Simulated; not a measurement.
# C2H3BClF: vertical spin-state energies, by script

The task is vertical spin-state energies, for C2H3BClF. SMILES: BC=C(F)Cl.

Computed with an electronic-structure code through its Python package. Level of theory: PBE0+D4/def2-SVP.

## 1. Starting point

Bond lengths: B1–C2 1.594 Å, C2–C3 1.366 Å, C3–F4 1.267 Å, C3–Cl5 1.763 Å, B1–H6 1.190 Å, B1–H7 1.160 Å, C2–H8 1.131 Å. Angles: B1–C2–C3 123.2°, B1–C2–H8 116.9°, C3–C2–H8 119.9°, C2–B1–H6 117.2°, C2–B1–H7 119.8°, H6–B1–H7 122.5°, C2–C3–F4 120.7°, C2–C3–Cl5 118.7°, F4–C3–Cl5 120.5°.

No structure file is read: the coordinates are typed or built in the script.

## 2. The script

File run_spin.py:

```python
# -*- coding: utf-8 -*-
'''Vertical spin-state energies of C2H3BClF.'''

import dft as az

GEOMETRY = '''
B     0.10810   -0.74580    1.20000
C     0.41100    0.28710    0.02420
C    -0.37740    0.41160   -1.08410
F    -1.40110   -0.31920   -1.23470
Cl    0.11570    1.53330   -2.35150
H    -0.90430   -1.36700    1.13160
H     0.79000   -0.76700    2.13830
H     1.35010    0.91000    0.12040
'''


def main():
    geometry = az.Crystal.molecule()
    for line in GEOMETRY.strip().splitlines():
        symbol, *xyz = line.split()
        geometry = geometry.atom(symbol, [float(v) for v in xyz])

    calculation = (
        geometry.calculation()
        .basis(gaussian='def2-SVP')
        .functional('PBE0', dispersion='d4')
        .scf(lower_state_search='standard')
    )
    found = {}
    for unpaired in [0, 2]:
        rep = calculation.spin('collinear', total=unpaired).run().report
        s = unpaired / 2
        found[unpaired] = rep['free_energy_ev']
        print(f'2S+1 = {unpaired + 1}: E = {found[unpaired]:.5f} eV, <S^2> = {abs(rep["mean_field"]["state"]["spin_squared"]):.3f} (pure state {s * (s + 1):.2f})')
    lowest = min(found, key=found.get)
    for unpaired, e in found.items():
        print(f'multiplicity {unpaired + 1}: {96.485332 * (e - found[lowest]):.1f} kJ/mol above the lowest')


if __name__ == '__main__':
    main()
```

## 3. The input behind the calls

The engine receives this input (first run):

```yaml
crystal:
  periodic: [false, false, false]
  atoms:
    - { symbol: B, position_ang: [0.1081, -0.7458, 1.2] }
    - { symbol: C, position_ang: [0.411, 0.2871, 0.0242] }
    - { symbol: C, position_ang: [-0.3774, 0.4116, -1.0841] }
    - { symbol: F, position_ang: [-1.4011, -0.3192, -1.2347] }
    - { symbol: Cl, position_ang: [0.1157, 1.5333, -2.3515] }
    - { symbol: H, position_ang: [-0.9043, -1.367, 1.1316] }
    - { symbol: H, position_ang: [0.79, -0.767, 2.1383] }
    - { symbol: H, position_ang: [1.3501, 0.91, 0.1204] }
basis:
  gaussian:
    orbitals: def2-SVP
hamiltonian:
  xc: pbe0
  dispersion: d4
magnetization:
  spin_polarized: true
  initial_magnetization: 0.0
scf:
  lower_state_search: standard
```

## 4. The run

Command:

```
$ python run_spin.py
```

Output:

```text
2S+1 = 1: E = -18018.85278 eV, <S^2> = 0.000 (pure state 0.00)
2S+1 = 3: E = -18015.70976 eV, <S^2> = 2.006 (pure state 2.00)
multiplicity 1: 0.0 kJ/mol above the lowest
multiplicity 3: 303.3 kJ/mol above the lowest
```

Wall time 12 s (1 thread of Arm Neoverse V1, shared host); peak memory 0.29 GiB.

## 5. Inputs of later runs

The engine's inputs for the other runs:

Run 2, against run 1:

```diff
@@ -20 +20 @@
-  initial_magnetization: 0.0
+  initial_magnetization: 2.0
```

## 6. The runs side by side

From the records of these 2 runs:

```
run  2S+1  energy from run 1 (eV)  <S²>  SCF cycles  CPU time (s)
  1     1                  0.0000  0.00          18           5.2
  2     3                  3.1430  2.01          26           6.8
```

## 7. Summary of results

| quantity | value |
| --- | --- |
| runs compared | 2 |
| lowest | run 1 (2S+1 = 1) |
| next above it by | 3.143 eV |

In words: In order: multiplicity 1 (+0.00 eV) and multiplicity 3 (+3.14 eV), all at the one geometry. The geometry is a force-field or estimated start, not a minimum of this method, and the basis set is short of its limit. All parts are taken at fixed geometry, without zero-point energy.
